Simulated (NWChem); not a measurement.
# C$_{3}$H$_{9}$N; SMILES CCCN

Results from NWChem. Pople sets run with spherical d functions. Each level has its own optimisation; frequencies are unscaled. Brackets give each atom's bonded neighbours. One conformer.

```
level                                 r C–C [C(CCHH)–C(CHHH)] (Å)  r C–H [C(CHHH)–H(C)] (Å)  r C–C [C(CCHH)–C(CHHN)] (Å)  r C–N (Å)  highest harmonic frequency (cm⁻¹)  lowest (cm⁻¹)  zero-point energy (kcal/mol)  dipole (D)
------------------------------------  ---------------------------  ------------------------  ---------------------------  ---------  ---------------------------------  -------------  ----------------------------  ----------
Hartree-Fock/STO-3G                                         1.541                     1.086                        1.545      1.489                               4082            124                          90.5        1.53
Hartree-Fock/3-21G                                          1.539                     1.085                        1.535      1.473                               3765            140                          81.2        1.32
Hartree-Fock/6-31G*                                         1.528                     1.086                        1.525      1.455                               3800            137                          81.7        1.40
B3LYP/6-31G*                                                1.532                     1.097                        1.530      1.468                               3544            129                          76.5        1.33
LDA (Slater exchange, VWN5)/def2-SVP                        1.510                     1.112                        1.511      1.438                               3510            136                          73.4        1.20
PBE/def2-SVP                                                1.529                     1.110                        1.531      1.462                               3479            131                          73.8        1.23
BLYP/def2-SVP                                               1.539                     1.110                        1.540      1.474                               3427            129                          73.5        1.21
PBE0/def2-SVP                                               1.520                     1.102                        1.521      1.450                               3620            133                          76.3        1.26
```
